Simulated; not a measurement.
# Ta3PbO: one candidate of a structure search, part 2 of 3

Where does this trial cell of Ta3PbO go when cell and atoms are let free?

DFT PBE, scalar-relativistic, plane waves, PAW. Earlier steps stand in the parts before.

### Step 4. Rough relaxation on the coarse mesh

The input, input.yaml:

```yaml
crystal:
  lattice:
    - [4.79110022, 0.0, 0.0]
    - [-2.39555011, 4.1492145, 0.0]
    - [0.0, 0.0, 4.70487593]
  atoms:
    - { symbol: Ta, position: [0.5, 0.0, 0.0] }
    - { symbol: Ta, position: [0.0, 0.5, 0.0] }
    - { symbol: Ta, position: [0.5, 0.5, 0.0] }
    - { symbol: Pb, position: [0.0, 0.0, 0.5] }
    - { symbol: O, position: [0.0, 0.0, 0.0] }
basis:
  ecutwfc: 420
kpoints:
  mp_grid: { grid: [6, 6, 4] }
hamiltonian:
  xc: pbe
scf:
  occupations: { method: gaussian, width: 0.1 }
  lower_state_search: "off"
output:
  forces: true
  stress: true
  eigenvalues: true
relax:
  adjacent_minimum: "off"
  f_tol: 0.04
  max_steps: 70
  cell: { stress_tol: 0.4 }
```

Run with:

```sh
$ dft run input.yaml --threads 1 --pin off --max-ram 2560MiB --backend cpu --events-out ev --progress --plain --runs-dir out
```

The log of the run:

```text
Warning: RAYON_NUM_THREADS=1 ignored (pool sized by the plan → 1); use --threads N
Engine: dft, x86_64-unknown-linux-gnu
Pseudopotentials: kind: paw
Pseudopotential: Ta, paw, valence charge 13, recommended cutoff 420 eV (normal), Ta.paw
Pseudopotential: Pb, paw, valence charge 14, recommended cutoff 420 eV (normal), Pb.paw
Pseudopotential: O, paw, valence charge 6, recommended cutoff 420 eV (normal), O.paw
Functional definition: PBE
  parameter kappa = 0.804
  parameter beta = 0.06672455060314922
  exchange = pbe_x(kappa = kappa, mu = beta*pi^2/3)
  correlation = pbe_c(beta = beta)
Crystal: 5 atoms, lattice volume = 93.530 Å³
Basis set: ecut = 420 eV, 1803 PW (Γ), exchange–correlation on 72×72×64 points (8 copies of the dense FFT grid, shifted against one another)
Bands: 36, of which v1, the nominal top of the filled ones, is band 30 counted from 1 (29 counted from 0)
Symmetry: 24 space group operations
Space group: P6/mmm (ITA 191), of the structure as read, at distance tolerance 4.5e-5 Å
k-points: 21 of 144
Non-local potential: Ta, projectors of the file, l = 0: 3, l = 1: 2, l = 2: 2, l = 3: 1
Non-local potential: Pb, projectors of the file, l = 0: 2, l = 1: 2, l = 2: 2, l = 3: 2
Non-local potential: O, projectors of the file, l = 0: 2, l = 1: 2, l = 2: 1
PAW form: soft (Blöchl's): semilocal exchange-correlation on the pseudo side does not see the compensation charge
PAW one-centre angular grid: Ta, 590 points (default); XC on 64 Gauss nodes
PAW one-centre angular grid: Pb, 590 points (default); XC on 64 Gauss nodes
PAW one-centre angular grid: O, 110 points (default); XC on 64 Gauss nodes
Initial density: superposition of atomic densities (neutral atoms: chi_scale 0, normalization atom), corrected by the library's trained network
Initial wavefunctions: pseudopotential atomic-orbital guess
Functional: x = pbe(κ = 0.804, μ = 0.2195149727645171), c = pbe(β = 0.06672455060314922)
SCF iter   1: F=—  HF=-42260.834922 eV  |F-HF|=—  |Δ(HF+E_count)|=         —  Δρ=1.39e-2  dr2=2.58e-1  ethr=1.77e-3  ⟨swp⟩=6.6  Hψ=3284  notcnv=0
preconditioner: auto → Kerker (q_TF=auto, 2.527 Å⁻¹)  [metal: Δε(μ)=0.027 eV  Ē_g=10.186 eV  σ=0.100 eV  W_gap=0.15  n_scr=20 (ndim 8)  ℏωp=22.7 eV  f_vac=0.004  D(μ)=6.43/eV (n_scr^D=70)]
SCF iter   2: F=—  HF=-42260.801844 eV  |F-HF|=—  |Δ(HF+E_count)|=   3.31e-2  Δρ=5.91e-3  dr2=7.09e-2  ethr=4.38e-4  ⟨swp⟩=1.6  Hψ=948  notcnv=0  defer=2
SCF iter   3: F=—  HF=-42260.786671 eV  |F-HF|=—  |Δ(HF+E_count)|=   1.52e-2  Δρ=1.44e-3  dr2=5.72e-3  ethr=1.20e-4  ⟨swp⟩=2.0  Hψ=872  notcnv=0  defer=2
SCF iter   4: F=—  HF=-42260.785149 eV  |F-HF|=—  |Δ(HF+E_count)|=   1.52e-3  Δρ=3.95e-4  dr2=2.14e-4  ethr=9.70e-6  ⟨swp⟩=2.1  Hψ=947  notcnv=0  defer=2
SCF iter   5: F=—  HF=-42260.785130 eV  |F-HF|=—  |Δ(HF+E_count)|=   1.97e-5  Δρ=1.14e-4  dr2=2.63e-5  ethr=3.63e-7  ⟨swp⟩=2.0  Hψ=983  notcnv=0  defer=2
SCF iter   6: F=—  HF=-42260.785234 eV  |F-HF|=—  |Δ(HF+E_count)|=   1.04e-4  Δρ=3.78e-5  dr2=3.05e-6  ethr=4.46e-8  ⟨swp⟩=2.0  Hψ=1014  notcnv=0  defer=15
SCF iter   7: F=—  HF=-42260.785234 eV  |F-HF|=—  |Δ(HF+E_count)|=   2.71e-7  Δρ=1.23e-5  dr2=1.57e-7  ethr=5.17e-9  ⟨swp⟩=2.0  Hψ=1082  notcnv=0  defer=15
SCF iter   8: F=-42260.785234 eV  HF=-42260.785234 eV  |F-HF|=1.82e-9  |Δ(HF+E_count)|=   2.12e-8  Δρ=2.44e-6  dr2=4.24e-9  ethr=1.69e-10  ⟨swp⟩=10.4  Hψ=3204  notcnv=0
SCF 1 converged in 8 iterations: F = -42260.785234 eV  dr2 = 4.24e-9
relax step   1: F+E_penalty+E_count = -42260.78523418 eV  Δ(F+E_penalty+E_count) = +0.000e0 eV  max|allowed force component| = 2.261e-30 eV/Å  Δτ_max = 0.0000 Å  P = +31.306 GPa  Ω = 93.530 Å³  (8 SCF iters, dr2 threshold 1.00e-7 eV, accepted)
Crystal: 5 atoms, lattice volume = 106.467 Å³
Basis set: ecut = 420 eV, 2135 PW (Γ), exchange–correlation on 72×72×64 points (8 copies of the dense FFT grid, shifted against one another)
Initial density: handed on by an earlier stage of this run
Initial wavefunctions: those handed on with the density
SCF iter   1: F=—  HF=-42262.814746 eV  |F-HF|=—  |Δ(HF+E_count)|=         —  Δρ=2.35e-2  dr2=1.87e0  ethr=3.10e-3  ⟨swp⟩=9.8  Hψ=3579  notcnv=0
preconditioner: auto → Kerker (q_TF=auto, 2.473 Å⁻¹)  [metal: Δε(μ)=0.030 eV  Ē_g=10.197 eV  σ=0.100 eV  W_gap=0.16  n_scr=20 (ndim 8)  ℏωp=21.3 eV  f_vac=0.006  D(μ)=5.76/eV (n_scr^D=58)]
SCF iter   2: F=—  HF=-42262.540774 eV  |F-HF|=—  |Δ(HF+E_count)|=   2.74e-1  Δρ=1.55e-2  dr2=3.97e-1  ethr=3.10e-3  ⟨swp⟩=2.3  Hψ=1101  notcnv=0  defer=13
SCF iter   3: F=—  HF=-42262.460076 eV  |F-HF|=—  |Δ(HF+E_count)|=   8.07e-2  Δρ=6.02e-3  dr2=1.06e-1  ethr=6.73e-4  ⟨swp⟩=2.2  Hψ=1034  notcnv=0  defer=22
SCF iter   4: F=—  HF=-42262.433403 eV  |F-HF|=—  |Δ(HF+E_count)|=   2.67e-2  Δρ=1.34e-3  dr2=3.01e-3  ethr=1.80e-4  ⟨swp⟩=2.4  Hψ=1022  notcnv=0  defer=20
SCF iter   5: F=—  HF=-42262.433301 eV  |F-HF|=—  |Δ(HF+E_count)|=   1.01e-4  Δρ=3.21e-4  dr2=2.27e-4  ethr=5.10e-6  ⟨swp⟩=2.1  Hψ=1071  notcnv=0  defer=18
SCF iter   6: F=—  HF=-42262.433444 eV  |F-HF|=—  |Δ(HF+E_count)|=   1.43e-4  Δρ=1.23e-4  dr2=4.58e-5  ethr=3.85e-7  ⟨swp⟩=2.0  Hψ=937  notcnv=0  defer=18
SCF iter   7: F=—  HF=-42262.433450 eV  |F-HF|=—  |Δ(HF+E_count)|=   5.31e-6  Δρ=3.60e-5  dr2=3.70e-6  ethr=7.77e-8  ⟨swp⟩=2.0  Hψ=953  notcnv=0  defer=18
SCF iter   8: F=-42262.433449 eV  HF=-42262.433449 eV  |F-HF|=4.66e-8  |Δ(HF+E_count)|=   8.28e-7  Δρ=1.05e-5  dr2=1.53e-7  ethr=8.47e-10  ⟨swp⟩=11.0  Hψ=3449  notcnv=0
SCF 2 converged in 8 iterations: F = -42262.433449 eV  dr2 = 1.53e-7
relax step   2: F+E_penalty+E_count = -42262.43344873 eV  Δ(F+E_penalty+E_count) = -1.648e0 eV  max|allowed force component| = 4.207e-31 eV/Å  Δτ_max = 0.0000 Å  P = +10.199 GPa  Ω = 106.467 Å³  energy of the carried Pulay correction = -1.241e-2 eV  (8 SCF iters, dr2 threshold 5.00e-7 eV, accepted)
Crystal: 5 atoms, lattice volume = 114.207 Å³
Basis set: ecut = 420 eV, 2219 PW (Γ), exchange–correlation on 72×72×64 points (8 copies of the dense FFT grid, shifted against one another)
iter 1 solved again at ethr=8.36e-4 eV; its pass at ethr=3.10e-3 eV (dr2=4.93e-1 eV) is discarded
SCF iter   1: F=—  HF=-42262.817720 eV  |F-HF|=—  |Δ(HF+E_count)|=         —  Δρ=1.17e-2  dr2=4.92e-1  ethr=8.36e-4  ⟨swp⟩=1.0  Hψ=4078  notcnv=0
preconditioner: auto → Kerker (q_TF=auto, 2.444 Å⁻¹)  [metal: Δε(μ)=0.011 eV  Ē_g=9.677 eV  σ=0.100 eV  W_gap=0.06  n_scr=26 (ndim 8)  ℏωp=20.6 eV  f_vac=0.006  D(μ)=4.74/eV (n_scr^D=28)]
SCF iter   2: F=—  HF=-42262.752355 eV  |F-HF|=—  |Δ(HF+E_count)|=   6.54e-2  Δρ=5.87e-3  dr2=1.54e-1  ethr=8.35e-4  ⟨swp⟩=1.5  Hψ=776  notcnv=0
SCF iter   3: F=—  HF=-42262.718235 eV  |F-HF|=—  |Δ(HF+E_count)|=   3.41e-2  Δρ=1.12e-3  dr2=3.89e-3  ethr=2.62e-4  ⟨swp⟩=2.1  Hψ=991  notcnv=0  defer=2
SCF iter   4: F=—  HF=-42262.717816 eV  |F-HF|=—  |Δ(HF+E_count)|=   4.20e-4  Δρ=4.07e-4  dr2=1.81e-4  ethr=6.60e-6  ⟨swp⟩=2.0  Hψ=980  notcnv=0  defer=2
SCF iter   5: F=—  HF=-42262.717955 eV  |F-HF|=—  |Δ(HF+E_count)|=   1.40e-4  Δρ=1.02e-4  dr2=2.02e-5  ethr=3.06e-7  ⟨swp⟩=2.0  Hψ=1002  notcnv=0  defer=3
SCF iter   6: F=—  HF=-42262.717965 eV  |F-HF|=—  |Δ(HF+E_count)|=   9.52e-6  Δρ=3.94e-5  dr2=4.32e-6  ethr=3.42e-8  ⟨swp⟩=2.0  Hψ=955  notcnv=0  defer=3
SCF iter   7: F=-42262.717966 eV  HF=-42262.717966 eV  |F-HF|=2.30e-7  |Δ(HF+E_count)|=   1.26e-6  Δρ=1.15e-5  dr2=4.60e-7  ethr=8.47e-10  ⟨swp⟩=7.4  Hψ=3345  notcnv=0
SCF 3 converged in 7 iterations: F = -42262.717966 eV  dr2 = 4.60e-7
relax step   3: F+E_penalty+E_count = -42262.71796602 eV  Δ(F+E_penalty+E_count) = -2.845e-1 eV  max|allowed force component| = 2.407e-28 eV/Å  Δτ_max = 0.0000 Å  P = +2.118 GPa  Ω = 114.207 Å³  energy of the carried Pulay correction = -1.915e-2 eV  (7 SCF iters, dr2 threshold 5.00e-7 eV, accepted)
[... 11 lines left out ...]
relax step   4: F+E_penalty+E_count = -42262.73241485 eV  Δ(F+E_penalty+E_count) = -1.445e-2 eV  max|allowed force component| = 5.459e-29 eV/Å  Δτ_max = 0.0000 Å  P = +0.233 GPa  Ω = 116.491 Å³  energy of the carried Pulay correction = -2.106e-2 eV  (6 SCF iters, dr2 threshold 5.00e-7 eV, accepted)
[... 11 lines left out ...]
relax step   5: F+E_penalty+E_count = -42262.79353785 eV  Δ(F+E_penalty+E_count) = -6.112e-2 eV  max|allowed force component| = 1.862e-29 eV/Å  Δτ_max = 0.0000 Å  P = +0.873 GPa  Ω = 116.491 Å³  stress off target by 8.74e-1 GPa  SCF on the basis re-selected at this cell (its energy is not comparable with the rows above)  (6 SCF iters)
[... 13 lines left out ...]
relax step   6: F+E_penalty+E_count = -42262.79618289 eV  Δ(F+E_penalty+E_count) = -2.645e-3 eV  max|allowed force component| = 2.903e-29 eV/Å  Δτ_max = 0.0000 Å  P = +0.072 GPa  Ω = 117.692 Å³  energy of the carried Pulay correction = -1.054e-3 eV  (6 SCF iters, dr2 threshold 5.00e-7 eV, accepted)
iter 1 solved again at ethr=3.77e-8 eV; its pass at ethr=3.10e-3 eV (dr2=2.23e-5 eV) is discarded
SCF iter   1: F=—  HF=-42262.797050 eV  |F-HF|=—  |Δ(HF+E_count)|=         —  Δρ=1.18e-4  dr2=6.30e-7  ethr=3.77e-8  ⟨swp⟩=4.1  Hψ=5589  notcnv=0
preconditioner: auto → Kerker (q_TF=auto, 2.432 Å⁻¹)  [metal: Δε(μ)=0.006 eV  Ē_g=9.355 eV  σ=0.100 eV  W_gap=0.03  n_scr=26 (ndim 8)  ℏωp=20.2 eV  f_vac=0.004  D(μ)=5.42/eV (n_scr^D=58)]
SCF iter   2: F=—  HF=-42262.797183 eV  |F-HF|=—  |Δ(HF+E_count)|=   1.33e-4  Δρ=5.95e-5  dr2=1.52e-7  ethr=1.07e-9  ⟨swp⟩=2.0  Hψ=1120  notcnv=0
SCF iter   3: F=—  HF=-42262.797225 eV  |F-HF|=—  |Δ(HF+E_count)|=   4.22e-5  Δρ=6.41e-6  dr2=1.39e-8  ethr=2.57e-10  ⟨swp⟩=2.0  Hψ=1085  notcnv=0
SCF iter   4: F=—  HF=-42262.797226 eV  |F-HF|=—  |Δ(HF+E_count)|=   4.23e-7  Δρ=1.17e-6  dr2=4.44e-9  ethr=2.36e-11  ⟨swp⟩=1.9  Hψ=806  notcnv=0
iter 5 did not close the SCF: its close was put off for the readings that it lacked (scf_convergence_deferred on its scf_iter line)
SCF iter   5: F=-42262.797226 eV  HF=-42262.797226 eV  |F-HF|=5.82e-11  |Δ(HF+E_count)|=   3.86e-9  Δρ=2.31e-7  dr2=7.76e-11  ethr=7.53e-12  ⟨swp⟩=2.0  Hψ=1001  notcnv=0
SCF iter   6: F=-42262.797226 eV  HF=-42262.797226 eV  |F-HF|=0.00e0  |Δ(HF+E_count)|=  8.73e-11  Δρ=4.49e-8  dr2=1.86e-12  ethr=1.00e-12  ⟨swp⟩=3.2  Hψ=2152  notcnv=0
SCF 7 converged in 6 iterations: F = -42262.797226 eV  dr2 = 1.86e-12
relax step   7: F+E_penalty+E_count = -42262.79722556 eV  Δ(F+E_penalty+E_count) = -1.043e-3 eV  max|allowed force component| = 2.209e-29 eV/Å  Δτ_max = 0.0000 Å  P = +0.075 GPa  Ω = 117.692 Å³  stress off target by 2.68e-1 GPa  SCF on the basis re-selected at this cell (its energy is not comparable with the rows above)  (6 SCF iters)
basis re-selected at this cell: Δ(F+E_penalty+E_count) = -1.043e-3 eV, ΔP = +0.003 GPa vs the last step (what re-selecting the basis moved, of the pressure what is left beyond the Pulay correction that the steps carried, after the strain that the cell walked since its last selection, with what the two solves' SCF thresholds leave and, on support functions, any second-order correction that the steps lacked; it is no measure of the basis error at this ecutwfc). This SCF's stress stands 2.68e-1 GPa from its target on what of the cell is left free (relax.cell.stress_tol is 4.00e-1 GPa) and its largest allowed force component is 2.21e-29 eV/Å (relax.f_tol is 4.00e-2 eV/Å): within both
SCF converged after 6 iterations
Free energy (F): -42262.797226 eV
Harris-Foulkes:  -42262.797226 eV  (|F-HF|=0.00e0)
Internal energy: -42262.770116 eV  (E = F + TS)
E sigma→0 (E₀):  -42262.783671 eV
Entropy (-TS):   -0.027110 eV (-5.422 meV/atom)
Fermi energy:    11.410735 eV
--- Per-component energies (eV) ---
  E_band       = -639.235705
  E_kinetic    = 1556.308739
  E_local      = -4631.120747  (includes V_loc(G=0)·N_el)
  E_nonlocal   = 447.245517
  E_hartree    = 1764.046043
  E_xc         = -944.239504
  E_vxc        = -831.283597  (∫ρ·V_xc dr)
  E_paw        = -35753.329244  (= ΣΔE_a)
  E_vpaw       = -708.480504  (= ΣTr[D̂ρ^β])
  E_aug_tail   = 0.002795  (compensation charges beyond the density's cutoff)
  E_ewald      = -4701.683713
  E_smearing   = -0.027110  (= −TS)
  E_closure    = 0.000000  (closes the sum)
  Σ components = -42262.797226   (vs F -42262.797226, Δ=0.00e0)
--- Forces (eV/Å), atoms counted from 1 ---
  atom   1  Ta     0.00000000     0.00000000     0.00000000
  atom   2  Ta     0.00000000     0.00000000     0.00000000
  atom   3  Ta     0.00000000     0.00000000     0.00000000
  atom   4  Pb     0.00000000     0.00000000     0.00000000
  atom   5  O      0.00000000     0.00000000     0.00000000
  max |Σ_I F_I| component: 5.78e-29 eV/Å
--- Stress (GPa, compression-positive) ---
       -0.021675       0.000000       0.000000
        0.000000      -0.021675       0.000000
        0.000000       0.000000       0.267927
  P = ⅓ Tr σ = 0.0749 GPa (0.749 kbar)
--- Band table (eV; the first three rows and the last of 21) ---
  k-point 0: bands = ["-56.7462", "-56.5082", "-56.5082", "-24.4441", "-23.8253", "-23.8253", "-23.3856", "-23.0610", "-23.0610", "-22.6713", "-22.1072", "-22.1072", "-8.0205", "-5.2696", "-5.2696", "-5.2425", "-5.2425", "-5.0071", "3.2818", "5.7765", "5.8975", "6.3996", "6.3996", "8.2448", "8.2448", "8.4882", "10.2136", "10.2136", "10.4331", "10.6243", "12.4604", "12.4604", "12.6808", "12.6808", "13.1732", "14.8022"]
  k-point 1: bands = ["-56.7462", "-56.5082", "-56.5082", "-24.4441", "-23.8253", "-23.8253", "-23.3862", "-23.0613", "-23.0613", "-22.6713", "-22.1072", "-22.1072", "-7.9222", "-5.2705", "-5.2705", "-5.2417", "-5.2417", "-5.1512", "2.8434", "5.5282", "6.4790", "6.4790", "7.1859", "8.2528", "8.2528", "8.3911", "9.6453", "9.6453", "10.1433", "10.8457", "12.7911", "12.7911", "12.8068", "13.7250", "13.7250", "15.0108"]
  k-point 2: bands = ["-56.7462", "-56.5082", "-56.5082", "-24.4440", "-23.8253", "-23.8253", "-23.3868", "-23.0616", "-23.0616", "-22.6713", "-22.1072", "-22.1072", "-7.8128", "-5.3071", "-5.2714", "-5.2714", "-5.2408", "-5.2408", "2.5375", "5.5180", "6.5691", "6.5691", "8.2604", "8.2604", "8.3004", "8.7869", "9.0687", "9.2308", "9.2308", "10.9564", "13.0075", "13.2563", "13.2563", "14.8633", "14.8633", "15.0117"]
  k-point 20: bands = ["-56.6282", "-56.6282", "-56.5079", "-23.6360", "-23.6360", "-23.6130", "-23.2266", "-23.2266", "-23.0629", "-22.9721", "-22.9721", "-22.3825", "-7.6263", "-5.3055", "-5.2775", "-5.2775", "-5.2392", "-5.2392", "2.5634", "5.2472", "5.2472", "8.9332", "9.2279", "9.2279", "9.2290", "9.2290", "9.8703", "10.7715", "10.7715", "11.3804", "11.6402", "11.6402", "11.7768", "13.2494", "13.2494", "13.6625"]
--- Relaxed structure (5 steps of the walk, 5 accepted, 2 SCFs on fresh bases) ---
  F+E_penalty+E_count = -42262.79722556 eV   max|allowed force component| = 2.209e-29 eV/Å   (the final SCF, on the basis selected at the relaxed cell)
  cell:  # Å, volume = 117.6922 Å³
    - [5.191720897655853, -8.808759089951947e-34, 0.0]
    - [-2.5958604488279264, 4.496162186728518, 0.0]
    - [0.0, 0.0, 5.041903252504536]
  atoms:
    - { symbol: Ta, position: [0.49999999999999994, -2.6496220177987075e-35, 0.0] }
    - { symbol: Ta, position: [2.7755575615628914e-17, 0.5, 0.0] }
    - { symbol: Ta, position: [0.5, 0.5, 0.0] }
    - { symbol: Pb, position: [5.0224670506366124e-36, 1.121737788557117e-35, 0.5] }
    - { symbol: O, position: [-5.3035192228915866e-36, 3.96476287334843e-36, 0.0] }
```

Run time: 42 s. Hardware: 1 thread of Intel Xeon Platinum 8259CL at 2.50GHz (Skylake/Cascade Lake), shared host; peak memory 0.48 GiB.

Step by step:

| step | E - E(step 1) (eV/cell) | largest force component (eV/Å) | pressure (GPa) | volume (Å³) |
| --- | --- | --- | --- | --- |
| 1 | 0.0000 | 0.0000 | 31.31 | 93.53 |
| 2 | -1.6482 | 0.0000 | 10.20 | 106.47 |
| 3 | -1.9327 | 0.0000 | 2.12 | 114.21 |
| 4 | -1.9472 | 0.0000 | 0.23 | 116.49 |
| 5 | -2.0083 | 0.0000 | 0.87 | 116.49 |
| 6 | -2.0109 | 0.0000 | 0.07 | 117.69 |
| 7 | -2.0120 | 0.0000 | 0.07 | 117.69 |

Step 1 is the start. Steps 5, 7 each repeat the geometry before them on a plane-wave basis chosen anew, so the energy can jump there without any move.

|  | before | after | change |
| --- | --- | --- | --- |
| a (Å) | 4.791 | 5.192 | +8.4 % |
| b (Å) | 4.791 | 5.192 | +8.4 % |
| c (Å) | 4.705 | 5.042 | +7.2 % |
| volume (Å³/atom) | 18.71 | 23.54 | +25.8 % |
| shortest distance (Å) | 2.352 | 2.521 | +7.2 % |
| space group (0.01 Å) | P6/mmm | P6/mmm | same |


Forces and stress were held to the start's 24 operations: a distortion of lower symmetry was not tested.

### Step 5. Spin check on a coarse mesh

The input, input.yaml:

```yaml
crystal:
  lattice:
    - [5.1917208977, 0.0, 0.0]
    - [-2.5958604488, 4.4961621867, 0.0]
    - [0.0, 0.0, 5.0419032525]
  atoms:
    - { symbol: Ta, position: [0.5, 0.0, 0.0], spin: 1.0 }
    - { symbol: Ta, position: [0.0, 0.5, 0.0], spin: 1.0 }
    - { symbol: Ta, position: [0.5, 0.5, 0.0], spin: 1.0 }
    - { symbol: Pb, position: [0.0, 0.0, 0.5] }
    - { symbol: O, position: [0.0, 0.0, 0.0] }
basis:
  ecutwfc: 420
kpoints:
  mp_grid: { grid: [6, 6, 4] }
hamiltonian:
  xc: pbe
scf:
  occupations: { method: gaussian, width: 0.1 }
  lower_state_search: "off"
output:
  forces: true
  stress: true
  eigenvalues: true
  populations: true
magnetization:
  spin_polarized: true
```

Run with:

```sh
$ dft run input.yaml --threads 1 --pin off --max-ram 2560MiB --backend cpu --events-out ev --progress --plain --runs-dir out
```

The log of the run, shortened:

```text
[...]
SCF converged after 17 iterations
Magnetization: -0.0000 μB (29.5000 up, 29.5000 down)
Absolute magnetization: 0.0000 μB (∫|ρ↑−ρ↓|, with the PAW one-centre terms)
Spin contamination: 0.0000 ħ² per cell (⟨S²⟩ above its minimum at these occupations)
[...]
        0.000000      -0.021684       0.000000
        0.000000       0.000000       0.267923
  P = ⅓ Tr σ = 0.0749 GPa (0.749 kbar)
--- Band table (eV; the first three rows and the last of 42) ---
[...]
--- Löwdin populations: 5 sites ---
  site symbol       q [e]    m [muB]
     0     Ta     12.7131    -0.0000
     1     Ta     12.7131    -0.0000
     2     Ta     12.7131    -0.0000
     3     Pb     13.9688     0.0000
     4      O      6.6626    -0.0000
  spilling = 0.003890 (of n_electrons = 59.000000)
```

Wall time 21 s (1 thread of Intel Xeon Platinum 8259CL at 2.50GHz (Skylake/Cascade Lake), shared host); peak memory 0.52 GiB.

Per atom:

```tsv
atom	Löwdin electrons
Ta1	12.71
Ta2	12.71
Ta3	12.71
Pb4	13.97
O5	6.66
```

The Löwdin counts miss 0.23 of the 59 electrons, which the atomic orbitals do not span, so they are no charges.

The same cell is solved with trial moments on Ta. The largest site moment that stays is 0.00 μB and the cell's total 0.00 μB. The workflow keeps spin only above 0.25 μB on a site, so the next run goes without spin.

[end of part 2 of 3]
